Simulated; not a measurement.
**O started in the widest void in perovskite SrZrO3, 41 atoms, charge 0**

Wanted: geometry and frontier levels of the defect cell, compared across PBEsol, HSE06 and r²SCAN.

Method: density functional theory, PAW datasets, plane waves.

## (1) The starting cell

41 atoms (8 Sr, 8 Zr, 25 O); a = 8.260 Å, b = 8.260 Å, c = 8.260 Å, α = 90.00°, β = 90.00°, γ = 90.00°. All atoms were shaken off their sites by about 0.02 Å along each axis. Defect site 1: (0.500, 0.750, 0.500).

The runs, in order: (2) PBEsol relaxation at the single k point (¼, ¼, ¼), on 7 threads of Arm Neoverse-V2; (3) HSE06 single point at the single k point (¼, ¼, ¼), on 7 threads of Arm Neoverse-V2; (4) r²SCAN single point at the single k point (¼, ¼, ¼), on 7 threads of Arm Neoverse-V2.

## (2) Relaxing the atoms with PBEsol

The input, in.yaml:

```yaml
crystal:
  lattice:
    - [8.260000, 0.000000, 0.000000]
    - [0.000000, 8.260000, 0.000000]
    - [0.000000, 0.000000, 8.260000]
  atoms:
    - { symbol: Sr, position: [0.001479, 0.003910, 0.999109] }
    - { symbol: Sr, position: [0.000304, 0.996177, 0.500093] }
    - { symbol: Sr, position: [0.006207, 0.496348, 0.001706] }
    - { symbol: Sr, position: [0.998482, 0.499118, 0.499509] }
    - { symbol: Sr, position: [0.501342, 0.999697, 0.997518] }
    - { symbol: Sr, position: [0.498015, 0.999063, 0.500568] }
    - { symbol: Sr, position: [0.498147, 0.502079, 0.001410] }
    - { symbol: Sr, position: [0.500765, 0.504484, 0.495631] }
    - { symbol: Zr, position: [0.250217, 0.246917, 0.248363] }
    - { symbol: Zr, position: [0.247599, 0.250442, 0.751926] }
    - { symbol: Zr, position: [0.252581, 0.749610, 0.244207] }
    - { symbol: Zr, position: [0.249483, 0.750633, 0.749654] }
    - { symbol: Zr, position: [0.751331, 0.250411, 0.249526] }
    - { symbol: Zr, position: [0.746632, 0.246803, 0.752111] }
    - { symbol: Zr, position: [0.749527, 0.753531, 0.250157] }
    - { symbol: Zr, position: [0.749284, 0.747495, 0.752442] }
    - { symbol: O, position: [0.248226, 0.252927, 0.002757] }
    - { symbol: O, position: [0.249869, 0.249682, 0.502035] }
    - { symbol: O, position: [0.246632, 0.747868, 0.000950] }
    - { symbol: O, position: [0.248952, 0.747486, 0.501852] }
    - { symbol: O, position: [0.753623, 0.251379, 0.998831] }
    - { symbol: O, position: [0.748060, 0.246172, 0.498977] }
    - { symbol: O, position: [0.751756, 0.749284, 0.002116] }
    - { symbol: O, position: [0.750961, 0.751023, 0.499111] }
    - { symbol: O, position: [0.003038, 0.245592, 0.246336] }
    - { symbol: O, position: [0.998916, 0.252824, 0.746775] }
    - { symbol: O, position: [0.004235, 0.748234, 0.249717] }
    - { symbol: O, position: [0.998537, 0.747675, 0.746396] }
    - { symbol: O, position: [0.495890, 0.252548, 0.250915] }
    - { symbol: O, position: [0.500400, 0.256611, 0.748849] }
    - { symbol: O, position: [0.501140, 0.749875, 0.250137] }
    - { symbol: O, position: [0.500952, 0.746806, 0.755375] }
    - { symbol: O, position: [0.251230, 0.001937, 0.252623] }
    - { symbol: O, position: [0.247192, 0.999147, 0.748031] }
    - { symbol: O, position: [0.252445, 0.500072, 0.250407] }
    - { symbol: O, position: [0.248329, 0.501071, 0.747025] }
    - { symbol: O, position: [0.747390, 0.997301, 0.252926] }
    - { symbol: O, position: [0.752015, 0.001797, 0.750342] }
    - { symbol: O, position: [0.751399, 0.497394, 0.250088] }
    - { symbol: O, position: [0.752374, 0.499617, 0.749447] }
    - { symbol: O, position: [0.500907, 0.752198, 0.502508] }
  symmetry: { detect: false }
kpoints:
  mp_grid: { grid: [1, 1, 1], shift: [0.25, 0.25, 0.25] }
hamiltonian:
  xc: pbesol
scf:
  occupations: { method: fermi_dirac, width: 0.01 }
relax:
  f_tol: 0.03
  max_steps: 80
  escape_saddle: false
  adjacent_minimum: "off"
output:
  forces: true
  eigenvalues: true
  populations: true
```

Run with:

```console
$ dft run in.yaml --threads 7 --pin off --max-ram 13300MiB --runs-dir r --events-out ev --progress --plain
```

The log of this run was not kept. Its report gave:

| item | value |
| --- | --- |
| plane waves | 11067 |
| k points | 1 |
| bands | 204 |
| electrons | 326 |
| SCF iterations of the last step | 6 |
| free energy (eV) | -75058.2642 |
| E at zero smearing (eV) | -75058.2642 |
| Fermi energy (eV) | 10.887 |
| largest force (eV/Å) | 0.005 on atom 11 |

It took 52 s on 7 threads of Arm Neoverse-V2, shared host; peak memory 1.2 GiB.

Recorded steps of the relaxation:

| accepted step | energy change (eV) | largest force component (eV/Å) | SCF cycles |
| --- | --- | --- | --- |
| 1 | 0.000 | 4.412 | 13 |
| 2 | -1.799 | 1.540 | 16 |
| 3 | -2.745 | 1.291 | 11 |
| 4 | -3.575 | 1.012 | 6 |
| 5 | -4.010 | 1.037 | 6 |
| 6 | -4.371 | 1.503 | 6 |
| 7 | -4.755 | 2.229 | 6 |
| 8 | -5.291 | 2.159 | 6 |
| 9 | -5.763 | 1.471 | 6 |
| 10 | -6.195 | 1.341 | 6 |
| 11 | -6.607 | 0.498 | 6 |
| 12 | -6.733 | 0.099 | 6 |
| 13 | -6.747 | 0.079 | 7 |
| 14 | -6.750 | 0.037 | 6 |
| 15 | -6.750 | 0.005 | 6 |

Largest shifts, less the median shift:

| atom | shift (Å) | dx | dy | dz |
| --- | --- | --- | --- | --- |
| O41 | 1.122 | 1.112 | 0.144 | -0.014 |
| O24 | 0.580 | 0.502 | 0.291 | 0.005 |
| O31 | 0.498 | -0.021 | -0.281 | -0.410 |
| O17 | 0.498 | 0.404 | -0.290 | -0.020 |
| O19 | 0.480 | -0.108 | 0.468 | -0.004 |
| O36 | 0.451 | -0.237 | -0.021 | 0.383 |
| O26 | 0.451 | 0.015 | -0.305 | 0.331 |
| O34 | 0.446 | 0.287 | 0.018 | -0.342 |

The shell about the placed atom O41 (Å):

| atom | before (Å) | after (Å) | own shift (Å) |
| --- | --- | --- | --- |
| O24 | 2.066 | 1.461 | 0.540 |
| Zr16 | 2.911 | 2.293 | 0.071 |
| Zr15 | 2.926 | 2.310 | 0.099 |
| Sr6 | 2.039 | 2.483 | 0.322 |
| Sr8 | 2.047 | 2.528 | 0.104 |
| O32 | 2.089 | 2.745 | 0.449 |
| O31 | 2.085 | 2.763 | 0.505 |
| O39 | 3.614 | 3.057 | 0.389 |

At the single k point (¼, ¼, ¼) the filled levels end at 8.881 eV and the empty ones begin at 12.893 eV, a spacing of 4.01 eV.

## (3) HSE06 on the final geometry

The input, in.yaml:

```yaml
crystal:
  lattice:
    - [8.260000, 0.000000, 0.000000]
    - [0.000000, 8.260000, 0.000000]
    - [0.000000, 0.000000, 8.260000]
  atoms:
    - { symbol: Sr, position: [0.981154, 0.980249, 0.999804] }
    - { symbol: Sr, position: [0.019566, 0.010686, 0.500498] }
    - { symbol: Sr, position: [0.984231, 0.488462, 0.000312] }
    - { symbol: Sr, position: [0.002335, 0.513310, 0.499338] }
    - { symbol: Sr, position: [0.485160, 0.977909, 0.999726] }
    - { symbol: Sr, position: [0.495806, 0.038036, 0.500318] }
    - { symbol: Sr, position: [0.477301, 0.487984, 0.999885] }
    - { symbol: Sr, position: [0.492068, 0.496031, 0.499218] }
    - { symbol: Zr, position: [0.243423, 0.248704, 0.246416] }
    - { symbol: Zr, position: [0.243372, 0.249102, 0.753455] }
    - { symbol: Zr, position: [0.245239, 0.750015, 0.247089] }
    - { symbol: Zr, position: [0.244879, 0.750138, 0.753080] }
    - { symbol: Zr, position: [0.745800, 0.248240, 0.249313] }
    - { symbol: Zr, position: [0.745993, 0.248540, 0.750351] }
    - { symbol: Zr, position: [0.740899, 0.747078, 0.244809] }
    - { symbol: Zr, position: [0.740830, 0.747257, 0.754270] }
    - { symbol: O, position: [0.291676, 0.217350, 0.000086] }
    - { symbol: O, position: [0.208312, 0.282002, 0.500185] }
    - { symbol: O, position: [0.228060, 0.803976, 0.000198] }
    - { symbol: O, position: [0.259244, 0.701908, 0.500213] }
    - { symbol: O, position: [0.720886, 0.296193, 0.999917] }
    - { symbol: O, position: [0.775141, 0.205764, 0.499994] }
    - { symbol: O, position: [0.780241, 0.718428, 0.999690] }
    - { symbol: O, position: [0.806276, 0.785777, 0.499491] }
    - { symbol: O, position: [0.995224, 0.217737, 0.212964] }
    - { symbol: O, position: [0.995276, 0.215421, 0.786695] }
    - { symbol: O, position: [0.998778, 0.780967, 0.255962] }
    - { symbol: O, position: [0.998855, 0.784324, 0.743941] }
    - { symbol: O, position: [0.495522, 0.278353, 0.288145] }
    - { symbol: O, position: [0.495460, 0.280697, 0.712098] }
    - { symbol: O, position: [0.493125, 0.715330, 0.200291] }
    - { symbol: O, position: [0.493030, 0.714552, 0.798337] }
    - { symbol: O, position: [0.274429, 0.000636, 0.294537] }
    - { symbol: O, position: [0.276438, 0.000793, 0.706445] }
    - { symbol: O, position: [0.216148, 0.497778, 0.207536] }
    - { symbol: O, position: [0.214155, 0.497975, 0.793174] }
    - { symbol: O, position: [0.711071, 0.997726, 0.214045] }
    - { symbol: O, position: [0.709086, 0.998006, 0.785463] }
    - { symbol: O, position: [0.774335, 0.500270, 0.291068] }
    - { symbol: O, position: [0.776903, 0.500390, 0.709490] }
    - { symbol: O, position: [0.630135, 0.769143, 0.500609] }
  symmetry: { detect: false }
kpoints:
  mp_grid: { grid: [1, 1, 1], shift: [0.25, 0.25, 0.25] }
hamiltonian:
  xc: hse06
scf:
  occupations: { method: fermi_dirac, width: 0.01 }
output:
  forces: true
  eigenvalues: true
  populations: true
  eigenstates: { kpoints: [[0.25, 0.25, 0.25]], e_range: [-6.0, 6.0], localisation: true }
```

Run with:

```console
$ dft run in.yaml --threads 7 --pin off --max-ram 13300MiB --runs-dir r --events-out ev --progress --plain
```

The log of this run was not kept. Its report gave:

| item | value |
| --- | --- |
| plane waves | 11067 |
| k points | 1 |
| bands | 204 |
| electrons | 326 |
| SCF iterations | 16 |
| outer exchange loops | 2 |
| free energy (eV) | -76115.2035 |
| E at zero smearing (eV) | -76115.2035 |
| Fermi energy (eV) | 10.786 |
| largest force (eV/Å) | 0.659 on atom 24 |

Run time: 81 s. Hardware: 7 threads of Arm Neoverse-V2, shared host; peak memory 2.5 GiB.

Top filled level 7.947 eV, lowest empty level 13.626 eV: 5.68 eV apart at the single k point (¼, ¼, ¼).

Frontier states and how far they spread:

| level (eV) | spin | filling | atoms sharing it | main element | its share | largest atom |
| --- | --- | --- | --- | --- | --- | --- |
| -0.26 | both | 2.00 | 19.8 | O | 0.96 | O27 (0.11) |
| -0.22 | both | 2.00 | 15.2 | O | 0.95 | O19 (0.12) |
| -0.19 | both | 2.00 | 20.2 | O | 0.96 | – |
| 0.00 | both | 2.00 | 8.0 | O | 0.96 | O28 (0.22) |
| 5.68 | both | 0.00 | 15.2 | Zr | 0.62 | Zr13 (0.12) |
| 5.81 | both | 0.00 | 14.1 | Zr | 0.61 | Zr14 (0.13) |
| 5.86 | both | 0.00 | 19.1 | Zr | 0.59 | – |
| 5.96 | both | 0.00 | 13.5 | Zr | 0.64 | Zr9 (0.14) |

The largest force by HSE06 is 0.66 eV/Å, on O24: the geometry is not this level's minimum.

## (4) r²SCAN on the same atoms

Changes to in.yaml since step 3:

```diff
@@ -51,3 +51,3 @@
 hamiltonian:
-  xc: hse06
+  xc: r2scan
 scf:
```

Run with:

```console
$ dft run in.yaml --threads 7 --pin off --max-ram 13300MiB --runs-dir r --events-out ev --progress --plain
```

From the report of the run (the log itself wasn't saved):

| item | value |
| --- | --- |
| plane waves | 14243 |
| k points | 1 |
| bands | 204 |
| electrons | 326 |
| SCF iterations | 9 |
| free energy (eV) | -76293.6936 |
| E at zero smearing (eV) | -76293.6936 |
| Fermi energy (eV) | 10.993 |
| largest force (eV/Å) | 0.089 on atom 41 |

Run time: 16 s. Hardware: 7 threads of Arm Neoverse-V2, shared host; peak memory 2 GiB.

At the single k point (¼, ¼, ¼) the filled levels end at 8.703 eV and the empty ones begin at 13.283 eV, a spacing of 4.58 eV.

Frontier states and how far they spread:

| level (eV) | spin | filling | atoms sharing it | main element | its share | largest atom |
| --- | --- | --- | --- | --- | --- | --- |
| -0.24 | both | 2.00 | 15.9 | O | 0.95 | O19 (0.12) |
| -0.20 | both | 2.00 | 21.2 | O | 0.96 | – |
| 0.00 | both | 2.00 | 7.8 | O | 0.95 | O28 (0.22) |
| 4.58 | both | 0.00 | 13.9 | Zr | 0.63 | Zr15 (0.13) |
| 4.68 | both | 0.00 | 12.6 | O | 0.56 | O24 (0.17) |
| 4.72 | both | 0.00 | 13.8 | Zr | 0.58 | Zr13 (0.13) |
| 4.81 | both | 0.00 | 17.5 | Zr | 0.48 | O24 (0.11) |
| 4.85 | both | 0.00 | 13.6 | Zr | 0.64 | Zr9 (0.14) |

Forces by r²SCAN reach 0.09 eV/Å at most on these atoms (on O41).

## (5) Summary of results

| level | time | top filled to lowest empty (eV) |
| --- | --- | --- |
| PBEsol, relaxation | 52 s (7 CPU threads) | 4.01 |
| HSE06 | 81 s (7 CPU threads) | 5.68 |
| r²SCAN | 16 s (7 CPU threads) | 4.58 |

```
     quantity                              value
   relaxation  15 recorded steps, 6.75 eV gained
largest shift                       1.12 Å (O41)
```

**In words.** Relaxation gains 6.75 eV, with shifts up to 1.12 Å (O41). At the same k points, PBEsol gives a spacing 1.67 eV smaller and r²SCAN gives a spacing 1.10 eV smaller than the 5.68 eV of HSE06. In a defect cell this spacing can involve defect levels, so it need not be the gap. Exact exchange costs time: HSE06 ran about 5 times as long as r²SCAN on the same kind of device.
